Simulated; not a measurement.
I need vertical energies of changing the electron count of CH4BrFSSi, SMILES F[SiH](Br)CS. Use the Python package of the program (0.2.0). Level of theory (for the species named): r2SCAN, def2-SVPD basis, multiplicity 1.

```xyz
9

F     0.5157   -0.1805    1.9354
Si    0.9469   -0.0197    0.3961
Br    2.3298   -1.6733   -0.0371
C    -0.4472   -0.1718   -0.7125
S    -1.7206    1.1380   -0.4066
H     1.6627    1.2901    0.2074
H    -0.9983   -1.1394   -0.5514
H    -0.1891   -0.1090   -1.7680
H    -2.0115    0.8194    0.9195
```

`ch4brfssi_ip.py`:
```python
# -*- coding: utf-8 -*-
import dft as az


def total_energy(molecule, charge=0, unpaired=0):
    calc = molecule.calculation().basis(gaussian="def2-SVPD").functional("r2scan")
    if charge:
        calc = calc.charge(charge)
    if unpaired:
        calc = calc.spin("collinear", total=unpaired)
    return calc.run(threads=1).report["free_energy_ev"]

geometry_ang = [
    ("F", (0.5157, -0.1805, 1.9354)),
    ("Si", (0.9469, -0.0197, 0.3961)),
    ("Br", (2.3298, -1.6733, -0.0371)),
    ("C", (-0.4472, -0.1718, -0.7125)),
    ("S", (-1.7206, 1.138, -0.4066)),
    ("H", (1.6627, 1.2901, 0.2074)),
    ("H", (-0.9983, -1.1394, -0.5514)),
    ("H", (-0.1891, -0.109, -1.768)),
    ("H", (-2.0115, 0.8194, 0.9195)),
]
molecule = az.Crystal.molecule()
for symbol, xyz in geometry_ang:
    molecule = molecule.atom(symbol, xyz)

parent = total_energy(molecule, 0, 0)
cation = total_energy(molecule, 1, 1)
print(f"E(N)   = {parent:.5f} eV")
print(f"E(N-1) = {cation:.5f} eV  (1 unpaired)")
print(f"vertical ionisation energy {cation - parent:.3f} eV")
anion = total_energy(molecule, -1, 1)
print(f"E(N+1) = {anion:.5f} eV  (1 unpaired)")
print(f"vertical electron affinity {parent - anion:.3f} eV" + ("" if anion < parent else " (unbound in this basis)"))
print(f"fundamental gap IP - EA = {cation + anion - 2 * parent:.3f} eV")
```

```console
$ python ch4brfssi_ip.py
E(N)   = -92561.23897 eV
E(N-1) = -92551.90915 eV  (1 unpaired)
vertical ionisation energy 9.330 eV
E(N+1) = -92560.34556 eV  (1 unpaired)
vertical electron affinity -0.893 eV (unbound in this basis)
fundamental gap IP - EA = 10.223 eV
```

At this unrelaxed geometry removing an electron costs 9.33 eV and an added one is unbound in this basis (by 0.89 eV).

Reading the output:
- Total energies depend on the basis set; only differences at equal settings carry meaning.
- The geometry is a force-field or estimated start, not a minimum of this method, and the basis set is short of its limit. All parts are taken at fixed geometry, without zero-point energy. At an unrelaxed start these energies can be a whole eV from those at the minimum, and a small affinity can change sign.
- A negative electron affinity means that the anion is unbound here; its size hangs on the basis and tends to about zero as the basis grows, and so does its part in any gap built on it.
- It ran for 2.4 min on 1 thread of Arm Neoverse V2 (shared host), peak memory 0.67 GiB.
